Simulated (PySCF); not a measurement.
**C3H8B− (SMILES [BH3-]/C=C/C) at HF/cc-pVDZ (density fitting with cc-pvdz-jkfit)**

What is the vertical singlet–triplet gap of C3H8B− at HF/cc-pVDZ (density fitting with cc-pvdz-jkfit)? The job is set up through a Python script.

Program for the calculation: PySCF 2.14.0.

2 further runs of the same task are left out: 2 set aside as unsound or not needed.

### Step 1. The molecule

C3H8B− has 12 atoms, charge -1, and is taken as a singlet. SMILES: `[BH3-]/C=C/C`. The shape is that of a GFN2-xTB optimisation.

Bond lengths: B1–C2 1.622 Å, C2–C3 1.325 Å, C3–C4 1.517 Å, B1–H5 1.227 Å, B1–H6 1.226 Å, B1–H7 1.226 Å, C2–H8 1.097 Å, C3–H9 1.085 Å, C4–H10 1.094 Å, C4–H11 1.092 Å, C4–H12 1.095 Å. Some angles: B1–C2–C3 127.1°, C2–C3–C4 125.6°, B1–C2–H8 117.7°, C3–C2–H8 115.2°, C2–B1–H5 110.4°, C2–B1–H6 109.8°, C2–B1–H7 110.0°, C2–C3–H9 119.6°, C4–C3–H9 114.7°, C3–C4–H10 111.2°.

### Step 2. A single-point energy at HF/cc-pVDZ (density fitting with cc-pvdz-jkfit)

Input file run.py:

```python
# [BH3-]/C=C/C
from pyscf import gto

mol = gto.M(
    atom='''
B       -1.443270       1.459010       0.048210
C       -0.606360       0.084740      -0.154760
C        0.663240      -0.131320       0.158570
C        1.414910      -1.432820      -0.048090
H       -2.595580       1.319990      -0.351140
H       -1.466670       1.759600       1.236780
H       -0.911150       2.369720      -0.577570
H       -1.129470      -0.770760      -0.600150
H        1.250310       0.666950       0.601170
H        0.930500      -2.258770       0.481860
H        2.442800      -1.360510       0.312740
H        1.450740      -1.705840      -1.107610
''',
    verbose=4,
    charge=-1,
    basis='cc-pvdz',
    spin=0,
    max_memory=1860,
)

calc0 = mol.RHF()
calc0 = calc0.density_fit(auxbasis='cc-pvdz-jkfit')
calc0.conv_tol = 1e-10
calc0.kernel()
if not calc0.converged:
    calc0 = calc0.newton().run(calc0.mo_coeff, calc0.mo_occ)

e_final = calc0.e_tot
print('Final energy', e_final)
```

Run with:

```
$ OMP_NUM_THREADS=1 python run.py
```

Output:

```text
PySCF version 2.14.0

[INPUT] num. atoms = 12
[INPUT] num. electrons = 32
[INPUT] charge = -1
[INPUT] spin (= nelec alpha-beta = 2S) = 0
[INPUT] symmetry False subgroup None
[INPUT] Mole.unit = angstrom
[INPUT] Symbol           X                Y                Z      unit          X                Y                Z       unit  Magmom
[INPUT]  1 B     -1.443270000000   1.459010000000   0.048210000000 AA   -2.727385023801   2.757129313002   0.091103696465 Bohr   0.0
[INPUT]  2 C     -0.606360000000   0.084740000000  -0.154760000000 AA   -1.145854332891   0.160135391796  -0.292454015038 Bohr   0.0
[INPUT]  3 C      0.663240000000  -0.131320000000   0.158570000000 AA    1.253341954857  -0.248158834678   0.299653871572 Bohr   0.0
[INPUT]  4 C      1.414910000000  -1.432820000000  -0.048090000000 AA    2.673792390908  -2.707637385799  -0.090876929330 Bohr   0.0
[INPUT]  5 H     -2.595580000000   1.319990000000  -0.351140000000 AA   -4.904935334399   2.494419587165  -0.663558431380 Bohr   0.0
[INPUT]  6 H     -1.466670000000   1.759600000000   1.236780000000 AA   -2.771604615116   3.325162088785   2.337175476340 Bohr   0.0
[INPUT]  7 H     -0.911150000000   2.369720000000  -0.577570000000 AA   -1.721823958397   4.478121791904  -1.091449117765 Bohr   0.0
[INPUT]  8 H     -1.129470000000  -0.770760000000  -0.600150000000 AA   -2.134388965913  -1.456525307770  -1.134119133658 Bohr   0.0
[INPUT]  9 H      1.250310000000   0.666950000000   0.601170000000 AA    2.362743470805   1.260352838779   1.136046654305 Bohr   0.0
[INPUT] 10 H      0.930500000000  -2.258770000000   0.481860000000 AA    1.758390158908  -4.268456678384   0.910583430383 Bohr   0.0
[INPUT] 11 H      2.442800000000  -1.360510000000   0.312740000000 AA    4.616222977088  -2.570991289732   0.590992948196 Bohr   0.0
[INPUT] 12 H      1.450740000000  -1.705840000000  -1.107610000000 AA    2.741501277952  -3.223570412328  -2.093079552830 Bohr   0.0

nuclear repulsion = 106.216705854882
number of shells = 44
number of NR pGTOs = 160
number of NR cGTOs = 96
basis = cc-pvdz
ecp = {}

******** <class 'pyscf.df.df_jk.DFRHF'> ********
method = DFRHF
initial guess = minao
damping factor = 0
level_shift factor = 0
DIIS = <class 'pyscf.scf.diis.CDIIS'>
diis_start_cycle = 1
diis_space = 8
diis_damp = 0
SCF conv_tol = 1e-10
SCF conv_tol_grad = None
SCF max_cycles = 50
direct_scf = False
Set gradient conv threshold to 1e-05
Initial guess from minao.
******** <class 'pyscf.df.df.DF'> ********
auxbasis = cc-pvdz-jkfit
init E= -143.300382607566
  HOMO = -0.234930629507405  LUMO = 0.049749248306822  gap/eV = 7.74653
cycle= 1 E= -142.841224866379  delta_E= 0.459  |g|= 0.393  |ddm|= 2.86
  HOMO = -0.100449193602377  LUMO = 0.309694472673099  gap/eV = 11.16058
cycle= 2 E= -142.896744089808  delta_E= -0.0555  |g|= 0.16  |ddm|= 0.665
  HOMO = -0.13528346718979  LUMO = 0.328362913724308  gap/eV = 12.61646
cycle= 3 E= -142.904158096071  delta_E= -0.00741  |g|= 0.059  |ddm|= 0.206
  HOMO = -0.135973837558773  LUMO = 0.32930194095281  gap/eV = 12.66080
cycle= 4 E= -142.905523479784  delta_E= -0.00137  |g|= 0.0153  |ddm|= 0.0765
  HOMO = -0.133489866762178  LUMO = 0.32984204529676  gap/eV = 12.60790
cycle= 5 E= -142.905614892105  delta_E= -9.14e-05  |g|= 0.0046  |ddm|= 0.0213
  HOMO = -0.134160608562395  LUMO = 0.329964385236623  gap/eV = 12.62948
cycle= 6 E= -142.905635822838  delta_E= -2.09e-05  |g|= 0.00209  |ddm|= 0.0145
  HOMO = -0.134040629122071  LUMO = 0.33016121409399  gap/eV = 12.63158
cycle= 7 E= -142.90563882399  delta_E= -3e-06  |g|= 0.000617  |ddm|= 0.00525
  HOMO = -0.134126975910392  LUMO = 0.330252004328857  gap/eV = 12.63640
cycle= 8 E= -142.905639115669  delta_E= -2.92e-07  |g|= 0.000111  |ddm|= 0.00186
  HOMO = -0.134118846453542  LUMO = 0.330253432038762  gap/eV = 12.63621
cycle= 9 E= -142.90563912526  delta_E= -9.59e-09  |g|= 2.36e-05  |ddm|= 0.00037
  HOMO = -0.13411947892866  LUMO = 0.33025478201625  gap/eV = 12.63627
cycle= 10 E= -142.905639125717  delta_E= -4.57e-10  |g|= 5.02e-06  |ddm|= 7.88e-05
  HOMO = -0.134118981590929  LUMO = 0.330254680125947  gap/eV = 12.63625
cycle= 11 E= -142.905639125735  delta_E= -1.78e-11  |g|= 9.8e-07  |ddm|= 1.5e-05
  HOMO = -0.134119102582393  LUMO = 0.330254656577832  gap/eV = 12.63625
Extra cycle  E= -142.905639125734  delta_E= 1.14e-13  |g|= 3.95e-07  |ddm|= 2.47e-06
converged SCF energy = -142.905639125734
Final energy -142.90563912573447
```

It took 1.5 s on 1 thread of Arm Neoverse V1, shared host; peak memory 0.15 GiB.

### Step 3. The triplet, same level

Input file calc.py:

```python
from pyscf import gto

molecule = gto.Mole()
molecule.atom = '''
B       -1.443270       1.459010       0.048210
C       -0.606360       0.084740      -0.154760
C        0.663240      -0.131320       0.158570
C        1.414910      -1.432820      -0.048090
H       -2.595580       1.319990      -0.351140
H       -1.466670       1.759600       1.236780
H       -0.911150       2.369720      -0.577570
H       -1.129470      -0.770760      -0.600150
H        1.250310       0.666950       0.601170
H        0.930500      -2.258770       0.481860
H        2.442800      -1.360510       0.312740
H        1.450740      -1.705840      -1.107610
'''
molecule.basis = 'cc-pvdz'
molecule.charge = -1
molecule.verbose = 3
molecule.max_memory = 1860
molecule.spin = 2
molecule.build()

calc0 = molecule.UHF()
calc0 = calc0.density_fit(auxbasis='cc-pvdz-jkfit')
calc0.conv_tol = 1e-10
calc0.kernel()
if not calc0.converged:
    calc0 = calc0.newton().run(calc0.mo_coeff, calc0.mo_occ)

e_tot = calc0.e_tot
print('E(%s) = %.9f' % ('HF', e_tot))
```

Run with:

```
$ OMP_NUM_THREADS=1 python calc.py
```

Output:

```text
WARN: HOMO 0.0497492483068225 >= LUMO -0.234930629507401

converged SCF energy = -142.783263656667  <S^2> = 2.0224567  2S+1 = 3.0149339
E(HF) = -142.783263657
```

Run time: 2.6 s. Hardware: 1 thread of Arm Neoverse V1, shared host; peak memory 0.17 GiB.

### Step 4. Summary of results

At HF/cc-pVDZ (density fitting with cc-pvdz-jkfit):

| quantity | value |
| --- | --- |
| singlet: total energy | -142.90564 Eh |
| singlet: HOMO energy | -3.65 eV |
| singlet: LUMO energy | 8.99 eV |
| singlet: HOMO–LUMO gap (to an unbound level, set by the basis) | 12.64 eV |
| triplet: total energy | -142.78326 Eh |
| triplet: HOMO energy (highest over α and β) | -0.46 eV |
| triplet: LUMO energy (lowest over α and β) | 6.87 eV |
| triplet: ⟨S²⟩ | 2.022 |
| vertical energy of the triplet above the singlet | 3.330 eV |

**Reading.** At this shape the triplet lies 3.33 eV (321 kJ/mol) above the singlet. Mulliken charges (singlet) run from -0.27 on H5 to +0.08 on B1; they depend strongly on the basis. Mulliken charges (triplet) run from -0.26 on H5 to +0.09 on B1; they depend strongly on the basis.
